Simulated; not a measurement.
# NbAs: LDA, GGA and meta-GGA on one cell, part 2 of 2

How much do pressure and electronic structure of NbAs hang on the functional? The cell is held and solved under LDA, PBEsol, r²SCAN. Some runs scale the volume too.

Several functionals; a cell built from a prototype (rocksalt type), not taken from measurement.

### 7 PBEsol, PAW

Contents of input.yaml:

```yaml
crystal:
  lattice:
    - [0.0, 2.6376010551, 2.6376010551]
    - [2.6376010551, 0.0, 2.6376010551]
    - [2.6376010551, 2.6376010551, 0.0]
  atoms:
    - { symbol: Nb, position: [0.0, 0.0, 0.0] }
    - { symbol: As, position: [0.5, 0.5, 0.5] }
kpoints:
  mp_grid: { grid: [11, 11, 11] }
  band_path:
    path:
      - [0.0, 0.0, 0.0]
      - [0.5, 0.0, 0.5]
      - [0.625, 0.25, 0.625]
      - [0.375, 0.375, 0.75]
      - [0.0, 0.0, 0.0]
      - [0.5, 0.5, 0.5]
      - [0.5, 0.25, 0.75]
      - [0.5, 0.0, 0.5]
    npoints: 5
scf:
  occupations: { method: fermi_dirac, width: 0.05 }
hamiltonian:
  xc: pbesol
  pseudopotentials: { kind: paw }
output:
  forces: true
  stress: true
  eigenvalues: true
  efg: { contact_densities: true }
```

Started as:

```bash
$ dft run input.yaml --threads 1 --pin off --max-ram 2048MiB --backend cpu --events-out ev --progress --plain --runs-dir out
```

Output, shortened:

```text
Nb: output.efg is read without spin–orbit coupling, which moves field gradients at and beside such atoms by some per cent and up to a factor of two; PAW files take it under magnetization.noncollinear and magnetization.spin_orbit
[...]
Pseudopotentials: kind: paw
Pseudopotential: Nb, paw, valence charge 13, recommended cutoff 420 eV (normal)
Pseudopotential: As, paw, valence charge 15, recommended cutoff 420 eV (normal)
Functional definition: PBEsol
[...]
Crystal: 2 atoms, lattice volume = 36.699 Å³
Basis set: ecut = 420 eV, 725 PW (Γ), exchange–correlation on 50×50×50 points (8 copies of the dense FFT grid, shifted against one another)
Bands: 18, of which v1, the nominal top of the filled ones, is band 14 counted from 1 (13 counted from 0)
Symmetry: 48 space group operations
Space group: Fm-3m (ITA 225), of the structure as read, at distance tolerance 3.3e-5 Å
k-points: 56 of 1331
[...]
Free energy (F): -9309.026529 eV
[...]
E sigma→0 (E₀):  -9309.015969 eV
Entropy (-TS):   -0.021120 eV (-10.560 meV/atom)
Fermi energy:    15.906502 eV
[...]
--- Forces (eV/Å), atoms counted from 1 ---
  atom   1  Nb    -0.00000000    -0.00000000    -0.00000000
  atom   2  As     0.00000000    -0.00000000    -0.00000000
[...]
--- Stress (GPa, compression-positive) ---
       -5.170385       0.000000      -0.000000
        0.000000      -5.170385       0.000000
       -0.000000       0.000000      -5.170385
  P = ⅓ Tr σ = -5.1704 GPa (-51.704 kbar)
--- PAW observables at the nuclei: V_zz in 10²¹ V/m², potentials from the cell's mean, atoms counted from 1 ---
  atom   1  Nb V_zz =    +0.000000   η = 0.0000   by run symmetry: forbidden
            electrostatic potential = -6140.651516 V   contact ρ = 540016.199733 e/Å³
  atom   2  As V_zz =    +0.000000   η = 0.0000   by run symmetry: forbidden
            electrostatic potential = -4521.609113 V   contact ρ = 235043.255446 e/Å³
--- Band table (eV; the first three rows and the last of 56) ---
[... band rows left out ...]
[...]
```

Wall time 5.9 s (1 thread, shared host).

Result: pressure -5.17 GPa; no gap.

### 8 r²SCAN, LAPW

input.yaml, as its differences from that of step 7:

```diff
@@ -24,4 +24,4 @@
 hamiltonian:
-  xc: pbesol
-  pseudopotentials: { kind: paw }
+  xc: r2scan
+  pseudopotentials: { kind: all_electron, lapw: { basis_error: 0.00025 } }
 output:
@@ -30,2 +30 @@
   eigenvalues: true
-  efg: { contact_densities: true }
```

Started as:

```bash
$ dft run input.yaml --threads 1 --pin off --max-ram 2048MiB --backend cpu --events-out ev --progress --plain --runs-dir out
```

Output, shortened:

```text
LAPW: plane waves up to 8.855 Å⁻¹, error target 2.5e-4 eV per atom; small_component_spin mean_spin; As in spheres of 1.318 Å, 23 of its electrons in bands, Dirac shells []; Nb in spheres of 1.320 Å, 31 of its electrons in bands, Dirac shells []
[...]
[... 3 set-up lines as earlier in the session ...]
Functional definition: r2SCAN
[...]
Crystal: 2 atoms, lattice volume = 36.699 Å³
Basis set: ecut = 298.7465466443088 eV, 411 PW (Γ), exchange–correlation at level 3
Bands: 33, of which v1, the nominal top of the filled ones, is band 27 counted from 1 (26 counted from 0)
[... 2 set-up lines as earlier in the session ...]
k-points: 56 of 1331
[...]
the basis was enlarged: its passes take 2.7 MiB over the memory plan, 1 of 1 planned eigensolver slots
[...]
SCF iter   9: F=-165496.788207 eV  HF=-165496.788207 eV  |F-HF|=1.35e-8  |Δ(HF+E_count)|=   1.72e-9  Δρ=1.34e-5  dr2=7.48e-8  dr2_τ=8.31e-8  ethr=3.88e-9  ⟨swp⟩=2.0  Hψ=5533  notcnv=0
[...]
NSCF: frozen V_eff on 36 k-points
SCF converged after 9 iterations
Free energy (F): -165496.788207 eV
[...]
E sigma→0 (E₀):  -165496.778286 eV
Entropy (-TS):   -0.019843 eV (-9.921 meV/atom)
Fermi energy:    17.562375 eV
[...]
--- Forces (eV/Å), atoms counted from 1 ---
  atom   1  Nb     0.00000000    -0.00000000    -0.00000000
  atom   2  As     0.00000000    -0.00000000     0.00000000
[...]
--- Stress (GPa, compression-positive) ---
       -1.352138      -0.000000      -0.000000
       -0.000000      -1.352138       0.000000
       -0.000000       0.000000      -1.352138
  P = ⅓ Tr σ = -1.3521 GPa (-13.521 kbar)
--- Band table (eV; the first three rows and the last of 56) ---
[...]
```

It took 30 s on 1 thread, shared host.

In short: pressure -1.35 GPa; no gap.

### 9 r²SCAN, PAW

input.yaml, as its differences from that of step 8:

```diff
@@ -25,3 +25,3 @@
   xc: r2scan
-  pseudopotentials: { kind: all_electron, lapw: { basis_error: 0.00025 } }
+  pseudopotentials: { kind: paw }
 output:
@@ -30 +30,2 @@
   eigenvalues: true
+  efg: { contact_densities: true }
```

Started as:

```bash
$ dft run input.yaml --threads 1 --pin off --max-ram 2048MiB --backend cpu --events-out ev --progress --plain --runs-dir out
```

Output, shortened:

```text
Nb: output.efg is read without spin–orbit coupling, which moves field gradients at and beside such atoms by some per cent and up to a factor of two; PAW files take it under magnetization.noncollinear and magnetization.spin_orbit
[...]
[... 1 set-up line as earlier in the session ...]
Pseudopotential: Nb, paw, valence charge 13, recommended cutoff 500 eV (meta_gga)
Pseudopotential: As, paw, valence charge 15, recommended cutoff 500 eV (meta_gga)
[... 1 set-up line as earlier in the session ...]
[...]
Crystal: 2 atoms, lattice volume = 36.699 Å³
Basis set: ecut = 500 eV, 941 PW (Γ), exchange–correlation on 120×120×120 points (64 copies of the dense FFT grid, shifted against one another)
Bands: 18, of which v1, the nominal top of the filled ones, is band 14 counted from 1 (13 counted from 0)
[... 2 set-up lines as earlier in the session ...]
[...]
Free energy (F): -9428.882385 eV
[...]
E sigma→0 (E₀):  -9428.872462 eV
Entropy (-TS):   -0.019847 eV (-9.923 meV/atom)
Fermi energy:    16.134093 eV
[...]
--- Forces (eV/Å), atoms counted from 1 ---
  atom   1  Nb    -0.00000000     0.00000000     0.00000000
  atom   2  As     0.00000000     0.00000000    -0.00000000
[...]
--- Stress (GPa, compression-positive) ---
       -1.300909      -0.000000      -0.000000
       -0.000000      -1.300909      -0.000000
       -0.000000      -0.000000      -1.300909
  P = ⅓ Tr σ = -1.3009 GPa (-13.009 kbar)
--- PAW observables at the nuclei: V_zz in 10²¹ V/m², potentials from the cell's mean, atoms counted from 1 ---
  atom   1  Nb V_zz =    +0.000000   η = 0.0000   by run symmetry: forbidden
            electrostatic potential = -6139.927390 V   contact ρ = 540500.298820 e/Å³
  atom   2  As V_zz =    -0.000000   η = 0.0000   by run symmetry: forbidden
            electrostatic potential = -4522.407450 V   contact ρ = 235282.056587 e/Å³
--- Band table (eV; the first three rows and the last of 56) ---
[... band rows left out ...]
[...]
```

It took 10 s on 1 thread, shared host.

In short: pressure -1.30 GPa; no gap.

### 10 r²SCAN, LAPW, volume × 0.96

Contents of input.yaml:

```yaml
crystal:
  lattice:
    - [0.0, 2.6019534278, 2.6019534278]
    - [2.6019534278, 0.0, 2.6019534278]
    - [2.6019534278, 2.6019534278, 0.0]
  atoms:
    - { symbol: Nb, position: [0.0, 0.0, 0.0] }
    - { symbol: As, position: [0.5, 0.5, 0.5] }
kpoints:
  mp_grid: { grid: [11, 11, 11] }
scf:
  occupations: { method: fermi_dirac, width: 0.05 }
hamiltonian:
  xc: r2scan
  pseudopotentials: { kind: all_electron, lapw: { basis_error: 0.00025 } }
output:
  forces: true
  stress: true
  eigenvalues: true
```

Started as:

```bash
$ dft run input.yaml --threads 1 --pin off --max-ram 2048MiB --backend cpu --events-out ev --progress --plain --runs-dir out
```

Output, shortened:

```text
LAPW: plane waves up to 8.992 Å⁻¹, error target 2.5e-4 eV per atom; small_component_spin mean_spin; As in spheres of 1.302 Å, 23 of its electrons in bands, Dirac shells []; Nb in spheres of 1.300 Å, 31 of its electrons in bands, Dirac shells []
[...]
[... 4 set-up lines as earlier in the session ...]
[...]
Crystal: 2 atoms, lattice volume = 35.231 Å³
Basis set: ecut = 308.04358892756966 eV, 411 PW (Γ), exchange–correlation at level 3
Bands: 33, of which v1, the nominal top of the filled ones, is band 27 counted from 1 (26 counted from 0)
[... 2 set-up lines as earlier in the session ...]
k-points: 56 of 1331
[...]
the basis was enlarged: its passes take 2.5 MiB over the memory plan, 1 of 1 planned eigensolver slots
[...]
SCF iter   9: F=-165496.771695 eV  HF=-165496.771695 eV  |F-HF|=7.33e-9  |Δ(HF+E_count)|=   8.91e-9  Δρ=1.13e-5  dr2=4.00e-8  dr2_τ=5.71e-8  ethr=3.32e-9  ⟨swp⟩=2.2  Hψ=5535  notcnv=0
[...]
SCF converged after 9 iterations
Free energy (F): -165496.771695 eV
[...]
E sigma→0 (E₀):  -165496.762032 eV
Entropy (-TS):   -0.019326 eV (-9.663 meV/atom)
Fermi energy:    18.425141 eV
[...]
--- Forces (eV/Å), atoms counted from 1 ---
  atom   1  Nb     0.00000000     0.00000000    -0.00000000
  atom   2  As     0.00000000    -0.00000000    -0.00000000
[...]
--- Stress (GPa, compression-positive) ---
        5.192971      -0.000000       0.000000
       -0.000000       5.192971      -0.000000
        0.000000      -0.000000       5.192971
  P = ⅓ Tr σ = 5.1930 GPa (51.930 kbar)
--- Band table (eV; the first three rows and the last of 56) ---
[...]
```

It took 26 s on 1 thread, shared host.

Result: pressure 5.19 GPa; no gap.

### 11 r²SCAN, PAW, volume × 0.96

input.yaml, as its differences from that of step 10:

```diff
@@ -14,3 +14,3 @@
   xc: r2scan
-  pseudopotentials: { kind: all_electron, lapw: { basis_error: 0.00025 } }
+  pseudopotentials: { kind: paw }
 output:
@@ -19 +19,2 @@
   eigenvalues: true
+  efg: { contact_densities: true }
```

Started as:

```bash
$ dft run input.yaml --threads 1 --pin off --max-ram 2048MiB --backend cpu --events-out ev --progress --plain --runs-dir out
```

Output, shortened:

```text
Nb: output.efg is read without spin–orbit coupling, which moves field gradients at and beside such atoms by some per cent and up to a factor of two; PAW files take it under magnetization.noncollinear and magnetization.spin_orbit
[...]
[... 4 set-up lines as earlier in the session ...]
[...]
Crystal: 2 atoms, lattice volume = 35.231 Å³
Basis set: ecut = 500 eV, 893 PW (Γ), exchange–correlation on 108×108×108 points (64 copies of the dense FFT grid, shifted against one another)
Bands: 18, of which v1, the nominal top of the filled ones, is band 14 counted from 1 (13 counted from 0)
[... 2 set-up lines as earlier in the session ...]
[...]
Free energy (F): -9428.865347 eV
[...]
E sigma→0 (E₀):  -9428.855682 eV
Entropy (-TS):   -0.019330 eV (-9.665 meV/atom)
Fermi energy:    16.937230 eV
[...]
--- Forces (eV/Å), atoms counted from 1 ---
  atom   1  Nb    -0.00000000     0.00000000     0.00000000
  atom   2  As     0.00000000    -0.00000000    -0.00000000
[...]
--- Stress (GPa, compression-positive) ---
        5.254908       0.000000      -0.000000
       -0.000000       5.254908      -0.000000
       -0.000000       0.000000       5.254908
  P = ⅓ Tr σ = 5.2549 GPa (52.549 kbar)
--- PAW observables at the nuclei: V_zz in 10²¹ V/m², potentials from the cell's mean, atoms counted from 1 ---
  atom   1  Nb V_zz =    -0.000000   η = 0.0000   by run symmetry: forbidden
            electrostatic potential = -6140.926553 V   contact ρ = 540501.078809 e/Å³
  atom   2  As V_zz =    +0.000000   η = 0.0000   by run symmetry: forbidden
            electrostatic potential = -4523.252493 V   contact ρ = 235281.879937 e/Å³
--- Band table (eV; the first three rows and the last of 56) ---
[... band rows left out ...]
[...]
```

It took 8.4 s on 1 thread, shared host.

Read from it: pressure 5.25 GPa; no gap.

### 12 Functionals side by side

```
                        run  pressure (GPa)  SCF cycles, all passes
                  LDA, LAPW           -8.06                       9
                   LDA, PAW           -8.05                       7
   LDA, LAPW, volume × 0.96           -2.24                       9
    LDA, PAW, volume × 0.96           -2.24                       7
               PBEsol, LAPW           -5.18                       9
                PBEsol, PAW           -5.17                       7
               r²SCAN, LAPW           -1.35                       9
                r²SCAN, PAW           -1.30                       7
r²SCAN, LAPW, volume × 0.96            5.19                       9
 r²SCAN, PAW, volume × 0.96            5.25                       7
```

### 13 Outcome

The summary covers parts 1 to 2.

| quantity | value |
| --- | --- |
| pressure, LDA (LAPW) | -8.06 GPa |
| pressure, PBEsol (LAPW) | -5.18 GPa |
| pressure, r²SCAN (LAPW) | -1.35 GPa |
| pressure, LDA, LAPW, volume × 0.96 | -2.24 GPa |
| pressure, r²SCAN, LAPW, volume × 0.96 | 5.19 GPa |

**Reading.** LAPW pressures run LDA (-8.1 GPa) < PBEsol (-5.2 GPa) < r²SCAN (-1.4 GPa); a lower pressure means a smaller equilibrium volume. A straight line through the two LDA volumes puts zero pressure near 17.33 Å³/atom. A straight line through the two r²SCAN volumes puts zero pressure near 18.20 Å³/atom. Over the pairs set side by side here (LDA, LDA, PBEsol, r²SCAN, r²SCAN), PAW stays within 0.06 GPa of LAPW.
